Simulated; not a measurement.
# SnC62 defect cell: relaxing the atoms and single point, part 2 of 3

The task, for SnC62 defect cell: 6 runs in a chain (relaxing the atoms and single point).

DFT PBE, scalar-relativistic, plane waves, PAW, and further levels as typed in the inputs. Earlier steps stand in the parts before.

### Step 4. Eu to eg, relaxed

It takes the final geometry of step 2.

input.yaml: that of step 3 with these lines changed.

```diff
@@ -89 +89,4 @@
   xc: pbe
+relax:
+  f_tol: 0.02
+  max_steps: 60
```

On the command line:

```console
$ dft run input.yaml --threads 8 --pin off --max-ram 16384MiB --backend cpu --events-out ev --progress --plain --runs-dir out
```

What it wrote:

```text
Warning: RAYON_NUM_THREADS=8 ignored (pool sized by the plan → 8); use --threads N
scf.n_extra_bands = 8 over 132 filled bands (N_el = 263.0): the run solves 140 bands
Engine: dft, aarch64-unknown-linux-gnu
Pseudopotentials: kind: paw
Pseudopotential: Sn, paw, valence charge 14, recommended cutoff 420 eV (normal), Sn.paw
Pseudopotential: C, paw, valence charge 4, recommended cutoff 420 eV (normal), C.paw
Functional definition: PBE
  parameter kappa = 0.804
  parameter beta = 0.06672455060314922
  exchange = pbe_x(kappa = kappa, mu = beta*pi^2/3)
  correlation = pbe_c(beta = beta)
this run first makes a single point of its ground state, on which scf.occupations.excite names its bands
Crystal: 63 atoms, lattice volume = 363.994 Å³
Basis set: ecut = 420 eV, 7123 PW (Γ)
Bands: 140, of which v1, the nominal top of the filled ones, is band 132 counted from 1 (131 counted from 0)
Symmetry: 2 space group operations
Space group: Cm (ITA 8), of the structure as read, at distance tolerance 7.1e-5 Å
k-points: 1
Non-local potential: Sn, projectors of the file, l = 0: 2, l = 1: 2, l = 2: 2, l = 3: 2
Non-local potential: C, projectors of the file, l = 0: 2, l = 1: 2, l = 2: 1
PAW form: soft (Blöchl's): semilocal exchange-correlation on the pseudo side does not see the compensation charge
PAW one-centre angular grid: Sn, 590 points (default); XC on 64 Gauss nodes
PAW one-centre angular grid: C, 110 points (default); XC on 64 Gauss nodes
Initial density: superposition of atomic densities (chi_scale 0.1, normalization cell, long waves kept (reshape's long-wave potential 0.24 eV rms))
Starting moments: Σ|m| = 1 μB on 6 of 63 sites
Initial wavefunctions: pseudopotential atomic-orbital guess
Functional: x = pbe(κ = 0.804, μ = 0.2195149727645171), c = pbe(β = 0.06672455060314922)
SCF 1 converged in 10 iterations: F = -21543.276016 eV  dr2 = 4.03e-8
a single point of the input's cell can leave the moments in the input for a lower state (scf.lower_state_search): this run first made a single point of its cell. This run's own SCFs start from the density of the state that the single point found, with the moments in the input. The single point stayed on the moments in the input.
[... 1 line left out ...]
Excitation: hole v7 to v6 ↓ at k 0, (0, 0, 0); particle v2 to v1 ↓ at k 0, (0, 0, 0); 1.000000e0 electrons a cell; the bands as a deck names them, k counted from 0 among the points solved; in brackets its point in fractional reciprocal coordinates
[... 1 line left out ...]
Stability of the state it starts from, as read at its close in the collinear treatment: not read, because a typed table of occupations, an excitation or a number of conduction electrons sets the filling, and not the rule of lowest levels first (fill_not_aufbau); its run was given moments
Starting moments: Σ|m| = 1 μB on 6 of 63 sites; this step starts from the density that it was given
[... 3 lines left out ...]
spin=Collinear: Resta preconditioning applied to the charge; magnetization (m = ρ↑ − ρ↓) channel mixes plain (no charge-response kernel on spin).
[... 11 lines left out ...]
Converged-ψ floor refinement (derivative, response, wavefunction or occupation consumer): ⟨swp⟩=2.0  Hψ=624  notcnv=0
ΔSCF: at this SCF's close the hole keeps 99.9 % and the particle 99.9 % of the orbitals on which they began (under a hybrid, those that its exchange loop followed or took by index when one last left its place); the product of the two is 99.8 %.
SCF 2 converged in 10 iterations: F = -21540.319769 eV  dr2 = 2.05e-9
relax step   1: F+E_penalty+E_count = -21540.31976940 eV  Δ(F+E_penalty+E_count) = +0.000e0 eV  max|allowed force component| = 4.682e-1 eV/Å  Δτ_max = 0.0000 Å  (10 SCF iters, accepted)
[... from here on, the SCF cycles and remarks between the steps are left out, and one step in 2 is shown ...]
relax step   2: F+E_penalty+E_count = -21540.37806529 eV  Δ(F+E_penalty+E_count) = -5.830e-2 eV  max|allowed force component| = 1.500e-1 eV/Å  Δτ_max = 0.0073 Å  (6 SCF iters, dr2 threshold 1.37e-5 eV, accepted)
relax step   4: F+E_penalty+E_count = -21540.39098281 eV  Δ(F+E_penalty+E_count) = -3.631e-9 eV  max|allowed force component| = 1.616e-2 eV/Å  Δτ_max = 0.0000 Å  (3 SCF iters, accepted)
the relaxation's final electronic state is not compared with the one that a single-point calculation of its input finds at the relaxed geometry: the input specifies the state by its occupations (`scf.occupations`)
SCF converged after 3 iterations
Stability not checked: this state was not tested for a lower state beside it, because a typed table of occupations, an excitation or a number of conduction electrons sets the filling, and not the rule of lowest levels first (fill_not_aufbau; see scf.lower_state_search)
Magnetization: 1.0000 μB (132.0000 up, 131.0000 down)
Absolute magnetization: 1.0337 μB (∫|ρ↑−ρ↓|, with the PAW one-centre terms)
Spin contamination: 0.0001 ħ² per cell (⟨S²⟩ above its minimum at these occupations)
Per-site moments (μB) at R_I (Å): [(0.004739868067465202, 0.8630427446088631), (0.013878432130819128, 0.6219366853134768), (0.013878432130819077, 0.6219366853134768), (0.01387843272691421, 0.6219366858886896), (0.013878439085498342, 0.6219366944018847), (0.013878439085498288, 0.6219366944018847), (0.013878439751269268, 0.6219366905117722), (0.009138635557769522, 0.620984749365352), (0.009138634538098307, 0.6209847453725675), (0.009138635557769536, 0.620984749365352), (0.00913863453809828, 0.6209847453725675), (0.009138634510780723, 0.6209847404279677), (0.009138634510780628, 0.6209847404279677), (0.009138639004545309, 0.6209847589997933), (0.009138639486488964, 0.6209847517004371), (0.009138639004545234, 0.6209847589997933), (0.009138639486489, 0.6209847517004371), (0.009138639961549445, 0.620984757863538), (0.009138639961549493, 0.620984757863538), (0.016672649782162496, 0.6278461400218097), (0.016672649782162496, 0.6278461400218097), (0.016672649759112007, 0.6278461322899963), (0.009866579264826819, 0.6219366944018847), (0.009866579264826859, 0.6219366944018847), (0.009866577113555703, 0.6219366905117722), (0.016672647992354517, 0.6278461400218097), (0.016672647992354624, 0.6278461400218097), (0.01667264668646069, 0.6278461322899963), (0.00986657870288072, 0.6219366853134768), (0.009866578702880713, 0.6219366853134768), (0.009866576947763524, 0.6219366858886896), (0.014674861149287538, 0.6374321379449387), (0.014674861149287483, 0.6374321379449387), (0.014674862344838968, 0.6374321443003812), (0.014674861435162096, 0.6374321310973825), (0.014674861435162057, 0.6374321310973825), (0.014674861775016788, 0.6374321369041839), (0.005411107764086374, 0.620984757863538), (0.005411107888653028, 0.6209847517004371), (0.005411107764086434, 0.620984757863538), (0.005411107888652973, 0.6209847517004371), (0.005411107308235846, 0.6209847589997933), (0.00541110730823574, 0.6209847589997933), (0.005411105122621938, 0.620984749365352), (0.005411105235436355, 0.6209847404279677), (0.005411105122621911, 0.620984749365352), (0.005411105235436392, 0.6209847404279677), (0.005411104414927363, 0.6209847453725675), (0.005411104414927453, 0.6209847453725675), (0.00495307232486844, 0.6273243031595664), (0.00495307332986261, 0.6273243060724323), (0.004953073329862619, 0.6273243060724323), (0.01001746139115867, 0.6346285668791081), (0.010017461391158725, 0.6346285668791081), (0.010017460786583382, 0.6346285698134353), (0.004953073661724079, 0.6273242879929509), (0.004953073750125803, 0.6273242954926171), (0.004953073750125873, 0.6273242954926171), (0.010017460084178174, 0.6346285500676401), (0.01001746008417822, 0.6346285500676401), (0.010017458616692844, 0.6346285518520285), (0.008920035191821428, 0.6346285500676401), (0.00892003465936183, 0.6346285668791081)]
Free energy (F): -21540.390983 eV
Harris-Foulkes:  -21540.390983 eV  (|F-HF|=6.91e-11)
Internal energy: -21540.390983 eV  (E = F + TS)
E sigma→0 (E₀):  -21540.390983 eV
Fermi energy:    15.880006 eV
--- Per-component energies (eV) ---
  E_band       = 1176.534619
  E_kinetic    = 5999.360788
  E_local      = -4435.176360  (includes V_loc(G=0)·N_el)
  E_nonlocal   = 1633.243315
  E_hartree    = 1320.608376
  E_xc         = -3424.178308
  E_vxc        = -3874.203478  (∫ρ·V_xc dr)
  E_paw        = -10302.692926  (= ΣΔE_a)
  E_vpaw       = -787.907012  (= ΣTr[D̂ρ^β])
  E_aug_tail   = 0.000537  (compensation charges beyond the density's cutoff)
  E_ewald      = -12331.556405
  E_smearing   = -0.000000  (= −TS)
  E_closure    = 0.000000  (closes the sum)
  E_deformation_potential = -22.045422  (in the stress; not in F)
  Σ components = -21540.390983   (vs F -21540.390983, Δ=0.00e0)
--- Forces (eV/Å), atoms counted from 1 ---
  atom   1  Sn     0.00000085     0.00000085     0.00000183
  atom   2  C      0.00486049    -0.00145419    -0.00145412
  atom   3  C     -0.00145419     0.00486049    -0.00145412
  atom   4  C     -0.00145454    -0.00145454     0.00486133
  atom   5  C     -0.00486190     0.00145308     0.00145312
  atom   6  C      0.00145308    -0.00486190     0.00145312
  atom   7  C      0.00145403     0.00145403    -0.00486237
  atom   8  C     -0.00110702     0.01376514    -0.00015253
  atom   9  C     -0.00110747    -0.00015273     0.01376594
  atom  10  C      0.01376514    -0.00110702    -0.00015253
  atom  11  C     -0.00015273    -0.00110747     0.01376594
  atom  12  C      0.01376578    -0.00015292    -0.00110795
  atom  13  C     -0.00015292     0.01376578    -0.00110795
  atom  14  C      0.00110775     0.00015269    -0.01376624
  atom  15  C      0.00110787    -0.01376553     0.00015280
  atom  16  C      0.00015269     0.00110775    -0.01376624
  atom  17  C     -0.01376553     0.00110787     0.00015280
  atom  18  C      0.00015353    -0.01376568     0.00110853
  atom  19  C     -0.01376568     0.00015353     0.00110853
  atom  20  C      0.01615543     0.00459118     0.00459146
  atom  21  C      0.00459118     0.01615543     0.00459146
  atom  22  C      0.00459137     0.00459137     0.01615503
  atom  23  C     -0.00681124     0.00420099     0.00420050
  atom  24  C      0.00420099    -0.00681124     0.00420050
  atom  25  C      0.00420093     0.00420093    -0.00681120
  atom  26  C     -0.01615430    -0.00459155    -0.00459071
  atom  27  C     -0.00459155    -0.01615430    -0.00459071
  atom  28  C     -0.00459123    -0.00459123    -0.01615414
  atom  29  C      0.00681097    -0.00420115    -0.00420069
  atom  30  C     -0.00420115     0.00681097    -0.00420069
  atom  31  C     -0.00420111    -0.00420111     0.00681117
  atom  32  C      0.00751952    -0.00137805    -0.00137826
  atom  33  C     -0.00137805     0.00751952    -0.00137826
  atom  34  C     -0.00137802    -0.00137802     0.00752058
  atom  35  C     -0.00751786     0.00137748     0.00137768
  atom  36  C      0.00137748    -0.00751786     0.00137768
  atom  37  C      0.00137733     0.00137733    -0.00751893
  atom  38  C      0.00122440    -0.00572143    -0.00241398
  atom  39  C      0.00122582    -0.00241411    -0.00572185
  atom  40  C     -0.00572143     0.00122440    -0.00241398
  atom  41  C     -0.00241411     0.00122582    -0.00572185
  atom  42  C     -0.00572176    -0.00241477     0.00122479
  atom  43  C     -0.00241477    -0.00572176     0.00122479
  atom  44  C     -0.00122604     0.00241476     0.00572278
  atom  45  C     -0.00122627     0.00572274     0.00241312
  atom  46  C      0.00241476    -0.00122604     0.00572278
  atom  47  C      0.00572274    -0.00122627     0.00241312
  atom  48  C      0.00241436     0.00572287    -0.00122589
  atom  49  C      0.00572287     0.00241436    -0.00122589
  atom  50  C     -0.01102428    -0.01102428    -0.00146293
  atom  51  C     -0.01102439    -0.00146234    -0.01102418
  atom  52  C     -0.00146234    -0.01102439    -0.01102418
  atom  53  C      0.00844887     0.00161487     0.00161485
  atom  54  C      0.00161487     0.00844887     0.00161485
  atom  55  C      0.00161523     0.00161523     0.00844886
  atom  56  C      0.01102417     0.01102417     0.00146196
  atom  57  C      0.01102382     0.00146171     0.01102361
  atom  58  C      0.00146171     0.01102382     0.01102361
  atom  59  C     -0.00844760    -0.00161526    -0.00161529
  atom  60  C     -0.00161526    -0.00844760    -0.00161529
  atom  61  C     -0.00161525    -0.00161525    -0.00844661
  atom  62  C      0.00141200     0.00141200     0.00141287
  atom  63  C     -0.00141187    -0.00141187    -0.00141260
  max |Σ_I F_I| component: 1.90e-7 eV/Å
--- Band table (eV) ---
[... 2 lines left out ...]
--- Relaxed structure (4 steps of the walk, 4 accepted, 0 SCFs on fresh bases) ---
  F+E_penalty+E_count = -21540.39098281 eV   max|allowed force component| = 1.616e-2 eV/Å
  atoms:
    - { symbol: Sn, position: [0.5624999971048047, 0.5624999971048047, 0.5624999928767436] }
    - { symbol: C, position: [0.48064177908711225, 0.7614535736630658, 0.7614535716792291] }
    - { symbol: C, position: [0.7614535736630658, 0.48064177908711225, 0.7614535716792291] }
    - { symbol: C, position: [0.7614535758798778, 0.7614535758798778, 0.480641776252196] }
    - { symbol: C, position: [0.6443582259841103, 0.36354642892465805, 0.36354642965605755] }
    - { symbol: C, position: [0.36354642892465805, 0.6443582259841103, 0.36354642965605755] }
    - { symbol: C, position: [0.36354642532059867, 0.36354642532059867, 0.6443582254475763] }
    - { symbol: C, position: [0.49653271394490345, 0.24452455265422585, 0.7574850161137502] }
    - { symbol: C, position: [0.4965327168873399, 0.7574850160927895, 0.24452454868419318] }
    - { symbol: C, position: [0.24452455265422585, 0.49653271394490345, 0.7574850161137502] }
    - { symbol: C, position: [0.7574850160927895, 0.4965327168873399, 0.24452454868419318] }
    - { symbol: C, position: [0.2445245496834157, 0.7574850167106933, 0.49653271855202274] }
    - { symbol: C, position: [0.7574850167106933, 0.2445245496834157, 0.49653271855202274] }
    - { symbol: C, position: [0.6284672848895805, 0.3675149836370474, 0.8804754495978365] }
    - { symbol: C, position: [0.6284672851247235, 0.8804754461808337, 0.36751498090190593] }
    - { symbol: C, position: [0.3675149836370474, 0.6284672848895805, 0.8804754495978365] }
    - { symbol: C, position: [0.8804754461808337, 0.6284672851247235, 0.36751498090190593] }
    - { symbol: C, position: [0.36751497982119036, 0.8804754481009183, 0.6284672826573041] }
    - { symbol: C, position: [0.8804754481009183, 0.36751497982119036, 0.6284672826573041] }
    - { symbol: C, position: [0.001315506089101902, 0.5007866269710548, 0.5007866252559078] }
    - { symbol: C, position: [0.5007866269710548, 0.001315506089101902, 0.5007866252559078] }
    - { symbol: C, position: [0.5007866263268994, 0.5007866263268994, 0.0013155098824923336] }
    - { symbol: C, position: [0.5050749125031615, 0.2513162111681504, 0.251316214998699] }
    - { symbol: C, position: [0.2513162111681504, 0.5050749125031615, 0.251316214998699] }
    - { symbol: C, position: [0.2513162102399227, 0.2513162102399227, 0.5050749121540856] }
    - { symbol: C, position: [0.12368448532066238, 0.6242133738593519, 0.6242133721889024] }
    - { symbol: C, position: [0.6242133738593519, 0.12368448532066238, 0.6242133721889024] }
    - { symbol: C, position: [0.6242133742831977, 0.6242133742831977, 0.12368448243148351] }
    - { symbol: C, position: [0.6199250891009349, 0.87368379073306, 0.8736837855199403] }
    - { symbol: C, position: [0.87368379073306, 0.6199250891009349, 0.8736837855199403] }
    - { symbol: C, position: [0.8736837896027093, 0.8736837896027093, 0.6199250893541386] }
    - { symbol: C, position: [-0.0026310356697268867, 0.7484814529973588, 0.7484814527922145] }
    - { symbol: C, position: [0.7484814529973588, -0.0026310356697268867, 0.7484814527922145] }
    - { symbol: C, position: [0.7484814529771843, 0.7484814529771843, -0.002631044571355354] }
    - { symbol: C, position: [0.12763102951838143, 0.3765185493328069, 0.3765185496810768] }
    - { symbol: C, position: [0.3765185493328069, 0.12763102951838143, 0.3765185496810768] }
    - { symbol: C, position: [0.3765185497745478, 0.3765185497745478, 0.1276310367964705] }
    - { symbol: C, position: [0.002591251256276758, 0.24616312935739362, 0.750188872719065] }
    - { symbol: C, position: [0.0025912461592032224, 0.7501888739511906, 0.2461631296377744] }
    - { symbol: C, position: [0.24616312935739362, 0.002591251256276758, 0.750188872719065] }
    - { symbol: C, position: [0.7501888739511906, 0.0025912461592032224, 0.2461631296377744] }
    - { symbol: C, position: [0.2461631308679784, 0.7501888759353035, 0.0025912501476605446] }
    - { symbol: C, position: [0.7501888759353035, 0.2461631308679784, 0.0025912501476605446] }
    - { symbol: C, position: [0.12240875461790637, 0.3748111246535233, 0.8788368674883238] }
    - { symbol: C, position: [0.1224087527917728, 0.8788368663588438, 0.3748111316473712] }
    - { symbol: C, position: [0.3748111246535233, 0.12240875461790637, 0.8788368674883238] }
    - { symbol: C, position: [0.8788368663588438, 0.1224087527917728, 0.3748111316473712] }
    - { symbol: C, position: [0.3748111269035477, 0.8788368671512811, 0.1224087533646183] }
    - { symbol: C, position: [0.8788368671512811, 0.3748111269035477, 0.1224087533646183] }
    - { symbol: C, position: [0.0008264824679232771, 0.0008264824679232772, 0.5001238120130355] }
    - { symbol: C, position: [0.0008264839731520256, 0.5001238079932869, 0.0008264819492678723] }
    - { symbol: C, position: [0.5001238079932869, 0.0008264839731520256, 0.0008264819492678723] }
    - { symbol: C, position: [0.003256347107987328, 0.25102624790501, 0.25102625049546623] }
    - { symbol: C, position: [0.25102624790501, 0.003256347107987328, 0.25102625049546623] }
    - { symbol: C, position: [0.2510262470156006, 0.2510262470156006, 0.0032563518522534573] }
    - { symbol: C, position: [0.12417351865086251, 0.12417351865086251, 0.624876193004743] }
    - { symbol: C, position: [0.12417352033578945, 0.6248761940936439, 0.12417352139175036] }
    - { symbol: C, position: [0.6248761940936439, 0.12417352033578945, 0.12417352139175036] }
    - { symbol: C, position: [0.12174364762299322, 0.8739737546276788, 0.8739737532153291] }
    - { symbol: C, position: [0.8739737546276788, 0.12174364762299322, 0.8739737532153291] }
    - { symbol: C, position: [0.8739737535931484, 0.8739737535931484, 0.12174364025748308] }
    - { symbol: C, position: [-0.0006072373020795009, -0.0006072373020795009, -0.0006072411336950667] }
    - { symbol: C, position: [0.12560723729013284, 0.12560723729013284, 0.12560724271101523] }
--- Löwdin populations: 63 sites ---
  site symbol       q [e]    m [muB]
     0     Sn     12.6405    -0.0031
     1      C      4.3338     0.0280
     2      C      4.3338     0.0280
     3      C      4.3338     0.0280
     4      C      4.3338     0.0280
     5      C      4.3338     0.0280
     6      C      4.3338     0.0280
     7      C      3.9896     0.0148
     8      C      3.9896     0.0148
     9      C      3.9896     0.0148
    10      C      3.9896     0.0148
    11      C      3.9896     0.0148
    12      C      3.9896     0.0148
    13      C      3.9896     0.0148
    14      C      3.9896     0.0148
    15      C      3.9896     0.0148
    16      C      3.9896     0.0148
    17      C      3.9896     0.0148
    18      C      3.9896     0.0148
    19      C      3.9862     0.0263
    20      C      3.9862     0.0263
    21      C      3.9862     0.0263
    22      C      3.9765     0.0158
    23      C      3.9765     0.0158
    24      C      3.9765     0.0158
    25      C      3.9862     0.0263
    26      C      3.9862     0.0263
    27      C      3.9862     0.0263
    28      C      3.9765     0.0158
    29      C      3.9765     0.0158
    30      C      3.9765     0.0158
    31      C      3.9852     0.0220
    32      C      3.9852     0.0220
    33      C      3.9852     0.0220
    34      C      3.9852     0.0220
    35      C      3.9852     0.0220
    36      C      3.9852     0.0220
    37      C      3.9927     0.0082
    38      C      3.9927     0.0082
    39      C      3.9927     0.0082
    40      C      3.9927     0.0082
    41      C      3.9927     0.0082
    42      C      3.9927     0.0082
    43      C      3.9927     0.0082
    44      C      3.9927     0.0082
    45      C      3.9927     0.0082
    46      C      3.9927     0.0082
    47      C      3.9927     0.0082
    48      C      3.9927     0.0082
    49      C      4.0005     0.0076
    50      C      4.0005     0.0076
    51      C      4.0005     0.0076
    52      C      3.9920     0.0154
    53      C      3.9920     0.0154
    54      C      3.9920     0.0154
    55      C      4.0005     0.0076
    56      C      4.0005     0.0076
    57      C      4.0005     0.0076
    58      C      3.9920     0.0154
    59      C      3.9920     0.0154
    60      C      3.9920     0.0154
    61      C      3.9900     0.0131
    62      C      3.9900     0.0131
  spilling = 0.003599 (of n_electrons = 263.000000)
```

It took 9.7 s on 8 threads of Arm Neoverse V1, shared host; peak memory 0.7 GiB.

Step by step:

| step | energy from step 1 (eV/cell) | largest force component (eV/Å) |
| --- | --- | --- |
| 1 | 0.0000 | 0.4682 |
| 2 | -0.0583 | 0.1500 |
| 3 | -0.0712 | 0.0162 |
| 4 | -0.0712 | 0.0162 |

Step 1 is the start.

(Part 2 of 3 ends here.)
